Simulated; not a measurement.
# NbCr2: one candidate structure, part 3 of 4

Aim: relax NbCr2 from this start, 2H molybdenite type (P6_3/mmc, No. 194), and see where it ends.

DFT PBE, scalar-relativistic, plane waves, PAW.

## (4) Full relaxation

input.yaml reads:

```yaml
crystal:
  lattice:
    - [2.779516563, 0.0, 0.0]
    - [-1.3897582815, 2.4071319538, 0.0]
    - [0.0, 0.0, 12.8407147574]
  atoms:
    - { symbol: Nb, position: [0.3333333333, 0.6666666667, 0.25] }
    - { symbol: Nb, position: [0.6666666667, 0.3333333333, 0.75] }
    - { symbol: Cr, position: [0.3333333333, 0.6666666667, 0.5631331823] }
    - { symbol: Cr, position: [0.6666666667, 0.3333333333, 0.0631331823] }
    - { symbol: Cr, position: [0.3333333333, 0.6666666667, 0.9368668177] }
    - { symbol: Cr, position: [0.6666666667, 0.3333333333, 0.4368668177] }
basis:
  ecutwfc: 420
kpoints:
  mp_grid: { grid: [18, 18, 4] }
hamiltonian:
  xc: pbe
scf:
  occupations: { method: gaussian, width: 0.1 }
output:
  forces: true
  stress: true
  eigenvalues: true
relax:
  adjacent_minimum: "off"
  f_tol: 0.01
  max_steps: 80
  cell: { stress_tol: 0.05 }
```

Run with:

```sh
$ dft run input.yaml --threads 1 --pin off --max-ram 2560MiB --backend cpu --events-out ev --progress --plain --runs-dir out
```

Standard output:

```text
Warning: RAYON_NUM_THREADS=1 ignored (pool sized by the plan → 1); use --threads N
Engine: dft, x86_64-unknown-linux-gnu
Pseudopotentials: kind: paw
Pseudopotential: Nb, paw, valence charge 13, recommended cutoff 420 eV (normal), Nb.paw
Pseudopotential: Cr, paw, valence charge 14, recommended cutoff 420 eV (normal), Cr.paw
Functional definition: PBE
  parameter kappa = 0.804
  parameter beta = 0.06672455060314922
  exchange = pbe_x(kappa = kappa, mu = beta*pi^2/3)
  correlation = pbe_c(beta = beta)
Crystal: 6 atoms, lattice volume = 85.913 Å³
Basis set: ecut = 420 eV, 1699 PW (Γ), exchange–correlation on 40×40×180 points (8 copies of the dense FFT grid, shifted against one another)
Bands: 50, of which v1, the nominal top of the filled ones, is band 41 counted from 1 (40 counted from 0)
Symmetry: 24 space group operations
Space group: P63/mmc (ITA 194), of the structure as read, at distance tolerance 4.4e-5 Å
k-points: 111 of 1296
Non-local potential: Nb, projectors of the file, l = 0: 3, l = 1: 2, l = 2: 2, l = 3: 1
Non-local potential: Cr, projectors of the file, l = 0: 3, l = 1: 2, l = 2: 3, l = 3: 1
PAW form: soft (Blöchl's): semilocal exchange-correlation on the pseudo side does not see the compensation charge
PAW one-centre angular grid: Nb, 590 points (default); XC on 64 Gauss nodes
PAW one-centre angular grid: Cr, 590 points (default); XC on 64 Gauss nodes
Initial density: superposition of atomic densities (neutral atoms: chi_scale 0, normalization atom), corrected by the library's trained network
Initial wavefunctions: pseudopotential atomic-orbital guess
Functional: x = pbe(κ = 0.804, μ = 0.2195149727645171), c = pbe(β = 0.06672455060314922)
SCF iter   1: F=—  HF=-22612.865897 eV  |F-HF|=—  |Δ(HF+E_count)|=         —  Δρ=1.82e-2  dr2=6.40e-1  ethr=1.77e-3  ⟨swp⟩=4.7  Hψ=18025  notcnv=0
preconditioner: auto → Kerker (q_TF=auto, 2.707 Å⁻¹)  [metal: Δε(μ)=0.003 eV  Ē_g=3.227 eV  σ=0.100 eV  W_gap=0.02  n_scr=28 (ndim 8)  ℏωp=23.4 eV  f_vac=0.000  D(μ)=8.57/eV (n_scr^D=94)]
SCF iter   2: F=—  HF=-22612.833268 eV  |F-HF|=—  |Δ(HF+E_count)|=   3.26e-2  Δρ=5.93e-3  dr2=8.56e-2  ethr=7.81e-4  ⟨swp⟩=2.0  Hψ=6999  notcnv=0  defer=306
SCF iter   3: F=—  HF=-22612.827912 eV  |F-HF|=—  |Δ(HF+E_count)|=   5.36e-3  Δρ=1.70e-3  dr2=6.10e-3  ethr=1.04e-4  ⟨swp⟩=1.1  Hψ=5255  notcnv=0  defer=306
SCF iter   4: F=—  HF=-22612.827408 eV  |F-HF|=—  |Δ(HF+E_count)|=   5.03e-4  Δρ=5.40e-4  dr2=3.16e-4  ethr=7.44e-6  ⟨swp⟩=2.0  Hψ=6231  notcnv=0  defer=306
SCF iter   5: F=—  HF=-22612.827375 eV  |F-HF|=—  |Δ(HF+E_count)|=   3.30e-5  Δρ=9.86e-5  dr2=1.13e-5  ethr=3.85e-7  ⟨swp⟩=2.1  Hψ=6831  notcnv=0  defer=306
SCF iter   6: F=—  HF=-22612.827341 eV  |F-HF|=—  |Δ(HF+E_count)|=   3.45e-5  Δρ=3.26e-5  dr2=1.06e-6  ethr=1.37e-8  ⟨swp⟩=2.2  Hψ=7646  notcnv=0  defer=306
SCF iter   7: F=-22612.827341 eV  HF=-22612.827341 eV  |F-HF|=2.10e-8  |Δ(HF+E_count)|=   1.15e-7  Δρ=7.67e-6  dr2=4.66e-8  ethr=1.22e-10  ⟨swp⟩=8.6  Hψ=20481  notcnv=0
SCF 1 converged in 7 iterations: F = -22612.827341 eV  dr2 = 4.66e-8
relax step   1: F+E_penalty+E_count = -22612.82734066 eV  Δ(F+E_penalty+E_count) = +0.000e0 eV  max|allowed force component| = 7.282e-2 eV/Å  Δτ_max = 0.0000 Å  P = +1.075 GPa  Ω = 85.913 Å³  (7 SCF iters, dr2 threshold 1.00e-7 eV, accepted)
Crystal: 6 atoms, lattice volume = 86.877 Å³
Basis set: ecut = 420 eV, 1723 PW (Γ), exchange–correlation on 40×40×180 points (8 copies of the dense FFT grid, shifted against one another)
Initial density: handed on by an earlier stage of this run
Initial wavefunctions: those handed on with the density
iter 1 solved again at ethr=7.67e-5 eV; its pass at ethr=3.10e-3 eV (dr2=6.29e-2 eV) is discarded
SCF iter   1: F=—  HF=-22612.842873 eV  |F-HF|=—  |Δ(HF+E_count)|=         —  Δρ=5.43e-3  dr2=6.32e-2  ethr=7.67e-5  ⟨swp⟩=1.0  Hψ=25464  notcnv=0
preconditioner: auto → Kerker (q_TF=auto, 2.702 Å⁻¹)  [metal: Δε(μ)=0.000 eV  Ē_g=3.223 eV  σ=0.100 eV  W_gap=0.00  n_scr=28 (ndim 8)  ℏωp=23.2 eV  f_vac=0.000  D(μ)=9.00/eV (n_scr^D=106)]
SCF iter   2: F=—  HF=-22612.839688 eV  |F-HF|=—  |Δ(HF+E_count)|=   3.19e-3  Δρ=1.93e-3  dr2=9.53e-3  ethr=7.67e-5  ⟨swp⟩=1.0  Hψ=5556  notcnv=0
SCF iter   3: F=—  HF=-22612.839095 eV  |F-HF|=—  |Δ(HF+E_count)|=   5.93e-4  Δρ=4.68e-4  dr2=4.18e-4  ethr=1.16e-5  ⟨swp⟩=1.2  Hψ=5580  notcnv=0
SCF iter   4: F=—  HF=-22612.839051 eV  |F-HF|=—  |Δ(HF+E_count)|=   4.33e-5  Δρ=1.54e-4  dr2=1.60e-5  ethr=5.10e-7  ⟨swp⟩=2.0  Hψ=6127  notcnv=0
SCF iter   5: F=—  HF=-22612.839053 eV  |F-HF|=—  |Δ(HF+E_count)|=   1.23e-6  Δρ=3.10e-5  dr2=1.20e-6  ethr=1.95e-8  ⟨swp⟩=2.4  Hψ=7637  notcnv=0
SCF iter   6: F=-22612.839053 eV  HF=-22612.839053 eV  |F-HF|=3.21e-8  |Δ(HF+E_count)|=   4.97e-8  Δρ=7.46e-6  dr2=5.25e-8  ethr=7.32e-10  ⟨swp⟩=5.8  Hψ=19262  notcnv=0
SCF 2 converged in 6 iterations: F = -22612.839053 eV  dr2 = 5.25e-8
relax step   2: F+E_penalty+E_count = -22612.83905260 eV  Δ(F+E_penalty+E_count) = -1.171e-2 eV  max|allowed force component| = 2.932e-2 eV/Å  Δτ_max = 0.0024 Å  P = -0.923 GPa  Ω = 86.877 Å³  energy of the carried Pulay correction = -3.818e-4 eV  (6 SCF iters, dr2 threshold 6.00e-7 eV, accepted)
Crystal: 6 atoms, lattice volume = 86.239 Å³
Basis set: ecut = 420 eV, 1697 PW (Γ), exchange–correlation on 40×40×180 points (8 copies of the dense FFT grid, shifted against one another)
iter 1 solved again at ethr=4.44e-6 eV; its pass at ethr=3.10e-3 eV (dr2=3.64e-3 eV) is discarded
SCF iter   1: F=—  HF=-22612.846176 eV  |F-HF|=—  |Δ(HF+E_count)|=         —  Δρ=2.96e-3  dr2=3.75e-3  ethr=4.44e-6  ⟨swp⟩=1.8  Hψ=27069  notcnv=0
preconditioner: auto → Kerker (q_TF=auto, 2.705 Å⁻¹)  [metal: Δε(μ)=0.007 eV  Ē_g=3.248 eV  σ=0.100 eV  W_gap=0.04  n_scr=28 (ndim 8)  ℏωp=23.3 eV  f_vac=0.000  D(μ)=8.79/eV (n_scr^D=94)]
SCF iter   2: F=—  HF=-22612.845888 eV  |F-HF|=—  |Δ(HF+E_count)|=   2.88e-4  Δρ=1.66e-3  dr2=1.37e-3  ethr=4.44e-6  ⟨swp⟩=1.0  Hψ=5550  notcnv=0
SCF iter   3: F=—  HF=-22612.845779 eV  |F-HF|=—  |Δ(HF+E_count)|=   1.09e-4  Δρ=2.59e-4  dr2=9.30e-5  ethr=1.67e-6  ⟨swp⟩=2.5  Hψ=9084  notcnv=0
SCF iter   4: F=—  HF=-22612.845764 eV  |F-HF|=—  |Δ(HF+E_count)|=   1.54e-5  Δρ=8.79e-5  dr2=6.31e-6  ethr=1.13e-7  ⟨swp⟩=2.2  Hψ=6966  notcnv=0
SCF iter   5: F=—  HF=-22612.845763 eV  |F-HF|=—  |Δ(HF+E_count)|=   1.04e-6  Δρ=3.46e-5  dr2=1.27e-6  ethr=7.70e-9  ⟨swp⟩=2.0  Hψ=7563  notcnv=0
SCF iter   6: F=-22612.845762 eV  HF=-22612.845762 eV  |F-HF|=1.87e-8  |Δ(HF+E_count)|=   1.23e-7  Δρ=6.43e-6  dr2=3.60e-8  ethr=7.32e-10  ⟨swp⟩=5.7  Hψ=19289  notcnv=0
SCF 3 converged in 6 iterations: F = -22612.845762 eV  dr2 = 3.60e-8
relax step   3: F+E_penalty+E_count = -22612.84576246 eV  Δ(F+E_penalty+E_count) = -6.710e-3 eV  max|allowed force component| = 4.728e-2 eV/Å  Δτ_max = 0.0083 Å  P = +0.149 GPa  Ω = 86.239 Å³  energy of the carried Pulay correction = -1.295e-4 eV  (6 SCF iters, dr2 threshold 6.00e-7 eV, accepted)
Crystal: 6 atoms, lattice volume = 86.361 Å³
iter 1 solved again at ethr=2.22e-6 eV; its pass at ethr=3.10e-3 eV (dr2=1.82e-3 eV) is discarded
SCF iter   1: F=—  HF=-22612.846126 eV  |F-HF|=—  |Δ(HF+E_count)|=         —  Δρ=9.15e-4  dr2=1.87e-3  ethr=2.22e-6  ⟨swp⟩=2.1  Hψ=22126  notcnv=0
preconditioner: auto → Kerker (q_TF=auto, 2.705 Å⁻¹)  [metal: Δε(μ)=0.007 eV  Ē_g=3.242 eV  σ=0.100 eV  W_gap=0.04  n_scr=28 (ndim 8)  ℏωp=23.3 eV  f_vac=0.000  D(μ)=8.69/eV (n_scr^D=94)]
SCF iter   2: F=—  HF=-22612.846034 eV  |F-HF|=—  |Δ(HF+E_count)|=   9.20e-5  Δρ=3.03e-4  dr2=2.69e-4  ethr=2.22e-6  ⟨swp⟩=1.1  Hψ=5559  notcnv=0
SCF iter   3: F=—  HF=-22612.846013 eV  |F-HF|=—  |Δ(HF+E_count)|=   2.04e-5  Δρ=1.15e-4  dr2=2.97e-5  ethr=3.28e-7  ⟨swp⟩=1.1  Hψ=5558  notcnv=0
SCF iter   4: F=—  HF=-22612.846012 eV  |F-HF|=—  |Δ(HF+E_count)|=   8.41e-7  Δρ=3.56e-5  dr2=6.11e-7  ethr=3.63e-8  ⟨swp⟩=1.9  Hψ=6121  notcnv=0
iter 5 did not close the SCF: its close was put off for the readings that it lacked (scf_convergence_deferred on its scf_iter line)
SCF iter   5: F=-22612.846012 eV  HF=-22612.846012 eV  |F-HF|=4.03e-8  |Δ(HF+E_count)|=   4.17e-8  Δρ=7.83e-6  dr2=3.77e-8  ethr=7.45e-10  ⟨swp⟩=2.0  Hψ=9497  notcnv=0
SCF iter   6: F=-22612.846012 eV  HF=-22612.846012 eV  |F-HF|=1.16e-8  |Δ(HF+E_count)|=   1.24e-8  Δρ=3.60e-6  dr2=1.25e-8  ethr=4.60e-11  ⟨swp⟩=2.5  Hψ=17302  notcnv=0
SCF 4 converged in 6 iterations: F = -22612.846012 eV  dr2 = 1.25e-8
relax step   4: F+E_penalty+E_count = -22612.84601243 eV  Δ(F+E_penalty+E_count) = -2.500e-4 eV  max|allowed force component| = 2.831e-2 eV/Å  Δτ_max = 0.0011 Å  P = -0.067 GPa  Ω = 86.361 Å³  energy of the carried Pulay correction = -1.780e-4 eV  (6 SCF iters, dr2 threshold 1.40e-7 eV, accepted)
Crystal: 6 atoms, lattice volume = 86.340 Å³
iter 1 solved again at ethr=1.58e-6 eV; its pass at ethr=3.10e-3 eV (dr2=1.30e-3 eV) is discarded
SCF iter   1: F=—  HF=-22612.846172 eV  |F-HF|=—  |Δ(HF+E_count)|=         —  Δρ=7.82e-4  dr2=1.30e-3  ethr=1.58e-6  ⟨swp⟩=1.0  Hψ=18949  notcnv=0
preconditioner: auto → Kerker (q_TF=auto, 2.705 Å⁻¹)  [metal: Δε(μ)=0.007 eV  Ē_g=3.248 eV  σ=0.100 eV  W_gap=0.04  n_scr=28 (ndim 8)  ℏωp=23.3 eV  f_vac=0.000  D(μ)=8.66/eV (n_scr^D=94)]
SCF iter   2: F=—  HF=-22612.846108 eV  |F-HF|=—  |Δ(HF+E_count)|=   6.42e-5  Δρ=3.22e-4  dr2=2.75e-4  ethr=1.58e-6  ⟨swp⟩=1.0  Hψ=5550  notcnv=0
SCF iter   3: F=—  HF=-22612.846089 eV  |F-HF|=—  |Δ(HF+E_count)|=   1.90e-5  Δρ=7.71e-5  dr2=1.81e-5  ethr=3.36e-7  ⟨swp⟩=1.1  Hψ=5562  notcnv=0
SCF iter   4: F=—  HF=-22612.846086 eV  |F-HF|=—  |Δ(HF+E_count)|=   3.15e-6  Δρ=2.78e-5  dr2=6.48e-7  ethr=2.21e-8  ⟨swp⟩=1.9  Hψ=5969  notcnv=0
SCF iter   5: F=—  HF=-22612.846086 eV  |F-HF|=—  |Δ(HF+E_count)|=   1.05e-7  Δρ=5.86e-6  dr2=6.15e-8  ethr=7.90e-10  ⟨swp⟩=2.0  Hψ=7458  notcnv=0
SCF iter   6: F=-22612.846086 eV  HF=-22612.846086 eV  |F-HF|=2.08e-9  |Δ(HF+E_count)|=   6.73e-9  Δρ=1.85e-6  dr2=3.75e-9  ethr=6.11e-11  ⟨swp⟩=4.3  Hψ=16620  notcnv=0
SCF 5 converged in 6 iterations: F = -22612.846086 eV  dr2 = 3.75e-9
relax step   5: F+E_penalty+E_count = -22612.84608565 eV  Δ(F+E_penalty+E_count) = -7.322e-5 eV  max|allowed force component| = 1.160e-2 eV/Å  Δτ_max = 0.0020 Å  P = +0.067 GPa  Ω = 86.340 Å³  energy of the carried Pulay correction = -1.695e-4 eV  (6 SCF iters, dr2 threshold 5.01e-8 eV, accepted)
Crystal: 6 atoms, lattice volume = 86.358 Å³
iter 1 solved again at ethr=7.13e-8 eV; its pass at ethr=3.10e-3 eV (dr2=5.85e-5 eV) is discarded
SCF iter   1: F=—  HF=-22612.846104 eV  |F-HF|=—  |Δ(HF+E_count)|=         —  Δρ=1.91e-4  dr2=5.80e-5  ethr=7.13e-8  ⟨swp⟩=2.2  Hψ=21922  notcnv=0
preconditioner: auto → Kerker (q_TF=auto, 2.705 Å⁻¹)  [metal: Δε(μ)=0.007 eV  Ē_g=3.247 eV  σ=0.100 eV  W_gap=0.04  n_scr=28 (ndim 8)  ℏωp=23.3 eV  f_vac=0.000  D(μ)=8.68/eV (n_scr^D=94)]
SCF iter   2: F=—  HF=-22612.846100 eV  |F-HF|=—  |Δ(HF+E_count)|=   3.67e-6  Δρ=8.70e-5  dr2=1.38e-5  ethr=7.07e-8  ⟨swp⟩=1.0  Hψ=5551  notcnv=0
SCF iter   3: F=—  HF=-22612.846097 eV  |F-HF|=—  |Δ(HF+E_count)|=   2.89e-6  Δρ=2.76e-5  dr2=1.66e-6  ethr=1.68e-8  ⟨swp⟩=1.0  Hψ=5555  notcnv=0
SCF iter   4: F=—  HF=-22612.846095 eV  |F-HF|=—  |Δ(HF+E_count)|=   1.73e-6  Δρ=9.97e-6  dr2=7.47e-8  ethr=2.03e-9  ⟨swp⟩=2.1  Hψ=6438  notcnv=0
iter 5 did not close the SCF: its close was put off for the readings that it lacked (scf_convergence_deferred on its scf_iter line)
SCF iter   5: F=-22612.846095 eV  HF=-22612.846095 eV  |F-HF|=2.20e-9  |Δ(HF+E_count)|=   1.92e-8  Δρ=2.39e-6  dr2=4.05e-9  ethr=9.11e-11  ⟨swp⟩=2.1  Hψ=9299  notcnv=0
SCF iter   6: F=-22612.846095 eV  HF=-22612.846095 eV  |F-HF|=8.00e-11  |Δ(HF+E_count)|=  7.71e-10  Δρ=6.56e-7  dr2=2.62e-10  ethr=4.94e-12  ⟨swp⟩=2.1  Hψ=16958  notcnv=0
SCF 6 converged in 6 iterations: F = -22612.846095 eV  dr2 = 2.62e-10
relax step   6: F+E_penalty+E_count = -22612.84609537 eV  Δ(F+E_penalty+E_count) = -9.723e-6 eV  max|allowed force component| = 1.533e-4 eV/Å  Δτ_max = 0.0006 Å  P = +0.001 GPa  Ω = 86.358 Å³  energy of the carried Pulay correction = -1.768e-4 eV  (6 SCF iters, dr2 threshold 1.31e-8 eV, accepted)
Initial wavefunctions: pseudopotential atomic-orbital guess (no wavefunctions were taken with the density)
iter 1 solved again at ethr=1.58e-7 eV; its pass at ethr=3.10e-3 eV (dr2=1.29e-4 eV) is discarded
SCF iter   1: F=—  HF=-22612.846275 eV  |F-HF|=—  |Δ(HF+E_count)|=         —  Δρ=3.01e-4  dr2=1.75e-6  ethr=1.58e-7  ⟨swp⟩=3.1  Hψ=31071  notcnv=0
preconditioner: auto → Kerker (q_TF=auto, 2.705 Å⁻¹)  [metal: Δε(μ)=0.007 eV  Ē_g=3.247 eV  σ=0.100 eV  W_gap=0.04  n_scr=28 (ndim 8)  ℏωp=23.3 eV  f_vac=0.000  D(μ)=8.67/eV (n_scr^D=94)]
SCF iter   2: F=—  HF=-22612.846391 eV  |F-HF|=—  |Δ(HF+E_count)|=   1.16e-4  Δρ=1.53e-4  dr2=4.69e-7  ethr=2.13e-9  ⟨swp⟩=1.1  Hψ=5580  notcnv=0
SCF iter   3: F=—  HF=-22612.846432 eV  |F-HF|=—  |Δ(HF+E_count)|=   4.14e-5  Δρ=3.70e-6  dr2=1.18e-8  ethr=5.71e-10  ⟨swp⟩=1.0  Hψ=5552  notcnv=0
SCF iter   4: F=—  HF=-22612.846432 eV  |F-HF|=—  |Δ(HF+E_count)|=  5.97e-10  Δρ=6.85e-7  dr2=2.18e-10  ethr=1.44e-11  ⟨swp⟩=2.0  Hψ=7473  notcnv=0
SCF iter   5: F=—  HF=-22612.846432 eV  |F-HF|=—  |Δ(HF+E_count)|=  1.64e-10  Δρ=3.23e-7  dr2=8.93e-11  ethr=1.00e-12  ⟨swp⟩=1.9  Hψ=8894  notcnv=0
SCF iter   6: F=-22612.846432 eV  HF=-22612.846432 eV  |F-HF|=0.00e0  |Δ(HF+E_count)|=  7.28e-12  Δρ=3.65e-8  dr2=8.69e-13  ethr=1.00e-12  ⟨swp⟩=3.2  Hψ=15352  notcnv=0
SCF 7 converged in 6 iterations: F = -22612.846432 eV  dr2 = 8.69e-13
relax step   7: F+E_penalty+E_count = -22612.84643214 eV  Δ(F+E_penalty+E_count) = -3.368e-4 eV  max|allowed force component| = 1.195e-4 eV/Å  Δτ_max = 0.0000 Å  P = +0.007 GPa  Ω = 86.358 Å³  stress off target by 1.31e-2 GPa  SCF on the basis re-selected at this cell (its energy is not comparable with the rows above)  (6 SCF iters)
basis re-selected at this cell: Δ(F+E_penalty+E_count) = -3.368e-4 eV, ΔP = +0.006 GPa vs the last step (what re-selecting the basis moved, of the pressure what is left beyond the Pulay correction that the steps carried, after the strain that the cell walked since its last selection, with what the two solves' SCF thresholds leave and, on support functions, any second-order correction that the steps lacked; it is no measure of the basis error at this ecutwfc). This SCF's stress stands 1.31e-2 GPa from its target on what of the cell is left free (relax.cell.stress_tol is 5.00e-2 GPa) and its largest allowed force component is 1.20e-4 eV/Å (relax.f_tol is 1.00e-2 eV/Å): within both
SCF converged after 6 iterations
Free energy (F): -22612.846432 eV
Harris-Foulkes:  -22612.846432 eV  (|F-HF|=0.00e0)
Internal energy: -22612.803062 eV  (E = F + TS)
E sigma→0 (E₀):  -22612.824747 eV
Entropy (-TS):   -0.043370 eV (-7.228 meV/atom)
Fermi energy:    17.715196 eV
--- Per-component energies (eV) ---
  E_band       = -796.587212
  E_kinetic    = 2167.621484
  E_local      = -7288.605691  (includes V_loc(G=0)·N_el)
  E_nonlocal   = 560.524883
  E_hartree    = 3042.283491
  E_xc         = -910.371025
  E_vxc        = -1139.394630  (∫ρ·V_xc dr)
  E_paw        = -10931.244934  (= ΣΔE_a)
  E_vpaw       = -1181.301610  (= ΣTr[D̂ρ^β])
  E_aug_tail   = 0.001450  (compensation charges beyond the density's cutoff)
  E_ewald      = -9253.012720
  E_smearing   = -0.043370  (= −TS)
  E_closure    = -0.000000  (closes the sum)
  Σ components = -22612.846432   (vs F -22612.846432, Δ=0.00e0)
--- Forces (eV/Å), atoms counted from 1 ---
  atom   1  Nb     0.00000000    -0.00000000     0.00000000
  atom   2  Nb     0.00000000     0.00000000    -0.00000000
  atom   3  Cr     0.00000000    -0.00000000    -0.00011955
  atom   4  Cr     0.00000000     0.00000000    -0.00011955
  atom   5  Cr     0.00000000    -0.00000000     0.00011955
  atom   6  Cr    -0.00000000     0.00000000     0.00011955
  max |Σ_I F_I| component: 5.09e-17 eV/Å
--- Stress (GPa, compression-positive) ---
        0.013149       0.000000       0.000000
        0.000000       0.013149       0.000000
        0.000000       0.000000      -0.004316
  P = ⅓ Tr σ = 0.0073 GPa (0.073 kbar)
--- Band table (eV; the first three rows and the last of 111) ---
  k-point 0: bands = ["-53.7819", "-53.7819", "-53.4650", "-53.4650", "-36.8554", "-36.8554", "-25.3359", "-25.3317", "-25.0369", "-25.0369", "-25.0368", "-25.0368", "-24.7268", "-24.7268", "-24.7268", "-24.7268", "-24.5544", "-24.5495", "-12.9525", "-12.9501", "-12.1342", "-12.1342", "-12.1341", "-12.1341", "10.7929", "11.7272", "12.2238", "13.7006", "13.8105", "13.8112", "16.4341", "16.4341", "16.5345", "16.5345", "16.5649", "16.5649", "16.6304", "16.6455", "16.6455", "16.9141", "17.5382", "18.0123", "18.0708", "18.0708", "18.2986", "18.2986", "18.7784", "18.7784", "19.1413", "19.1413"]
  k-point 1: bands = ["-53.7819", "-53.7819", "-53.4650", "-53.4650", "-36.8554", "-36.8554", "-25.3353", "-25.3323", "-25.0369", "-25.0369", "-25.0369", "-25.0369", "-24.7268", "-24.7268", "-24.7268", "-24.7268", "-24.5537", "-24.5502", "-12.9522", "-12.9505", "-12.1342", "-12.1342", "-12.1342", "-12.1342", "10.8697", "11.4381", "12.5770", "13.5013", "13.8219", "13.8510", "16.4474", "16.4474", "16.5183", "16.5183", "16.5762", "16.5762", "16.6306", "16.6332", "16.6332", "16.7890", "17.7041", "17.9929", "18.1044", "18.1044", "18.2653", "18.2653", "18.8233", "18.8233", "19.0754", "19.0754"]
  k-point 2: bands = ["-53.7819", "-53.7819", "-53.4650", "-53.4650", "-36.8554", "-36.8554", "-25.3338", "-25.3338", "-25.0369", "-25.0369", "-25.0369", "-25.0369", "-24.7268", "-24.7268", "-24.7268", "-24.7268", "-24.5520", "-24.5520", "-12.9513", "-12.9513", "-12.1342", "-12.1342", "-12.1342", "-12.1342", "11.0937", "11.0937", "13.0859", "13.0859", "13.8462", "13.8462", "16.4814", "16.4814", "16.4814", "16.4814", "16.6042", "16.6042", "16.6042", "16.6042", "16.6641", "16.6641", "17.9045", "17.9045", "18.1849", "18.1849", "18.1849", "18.1849", "18.9400", "18.9400", "18.9400", "18.9400"]
  k-point 110: bands = ["-53.5820", "-53.5820", "-53.5820", "-53.5820", "-36.5744", "-36.5744", "-25.3598", "-25.3598", "-25.3588", "-25.3588", "-25.3323", "-25.3323", "-24.7938", "-24.7938", "-24.6113", "-24.6113", "-24.6102", "-24.6102", "-13.1893", "-13.1893", "-13.1868", "-13.1868", "-12.6712", "-12.6712", "14.7975", "14.7975", "15.0886", "15.0886", "15.1512", "15.1512", "15.4936", "15.4936", "15.9295", "15.9295", "16.1186", "16.1186", "16.9425", "16.9425", "17.0852", "17.0852", "17.2802", "17.2802", "18.2525", "18.2525", "18.9367", "18.9367", "19.8670", "19.8670", "19.9050", "19.9050"]
--- Relaxed structure (6 steps of the walk, 6 accepted, 1 SCFs on fresh bases) ---
  F+E_penalty+E_count = -22612.84643214 eV   max|allowed force component| = 1.195e-4 eV/Å   (the final SCF, on the basis selected at the relaxed cell)
  cell:  # Å, volume = 86.3580 Å³
    - [2.819867140371091, -9.738576762304028e-34, -2.8307428318002943e-34]
    - [-1.4099335701855455, 2.4420765788583445, -1.7365509891395382e-34]
    - [-1.3077368107298544e-33, -1.681375899509813e-33, 12.540491573273895]
  atoms:
    - { symbol: Nb, position: [0.33333333333333337, 0.6666666666666667, 0.25] }
    - { symbol: Nb, position: [0.6666666666666667, 0.33333333333333337, 0.75] }
    - { symbol: Cr, position: [0.33333333333333337, 0.6666666666666667, 0.5633998435267589] }
    - { symbol: Cr, position: [0.6666666666666667, 0.33333333333333337, 0.06339984352675876] }
    - { symbol: Cr, position: [0.33333333333333337, 0.6666666666666667, 0.9366001564732416] }
    - { symbol: Cr, position: [0.6666666666666667, 0.33333333333333337, 0.43660015647324124] }
```

Run time: 4.5 min. Hardware: 1 thread of Intel Xeon Platinum 8259CL at 2.50GHz (Skylake/Cascade Lake), shared host; peak memory 0.69 GiB.

The steps of the relaxation:

| step | E - E(step 1) (eV/cell) | largest force component (eV/Å) | pressure (GPa) | volume (Å³) |
| --- | --- | --- | --- | --- |
| 1 | 0.0000 | 0.0728 | 1.07 | 85.91 |
| 2 | -0.0117 | 0.0293 | -0.92 | 86.88 |
| 3 | -0.0184 | 0.0473 | 0.15 | 86.24 |
| 4 | -0.0187 | 0.0283 | -0.07 | 86.36 |
| 5 | -0.0187 | 0.0116 | 0.07 | 86.34 |
| 6 | -0.0188 | 0.0002 | 0.00 | 86.36 |
| 7 | -0.0191 | 0.0001 | 0.01 | 86.36 |

Step 1 is the start. Step 7 repeats the geometry before it on a plane-wave basis chosen anew for that cell, so its energy need not be comparable with the rows above.

|  | before | after | change |
| --- | --- | --- | --- |
| a (Å) | 2.780 | 2.820 | +1.5 % |
| b (Å) | 2.780 | 2.820 | +1.5 % |
| c (Å) | 12.841 | 12.540 | -2.3 % |
| volume (Å³/atom) | 14.32 | 14.39 | +0.5 % |
| shortest distance (Å) | 2.281 | 2.276 | -0.2 % |
| space group (0.01 Å) | P6_3/mmc | P6_3/mmc | same |

The run keeps the 24 symmetry operations of the start, so it could not have lowered the symmetry.

(Part 3 of 4 ends here.)
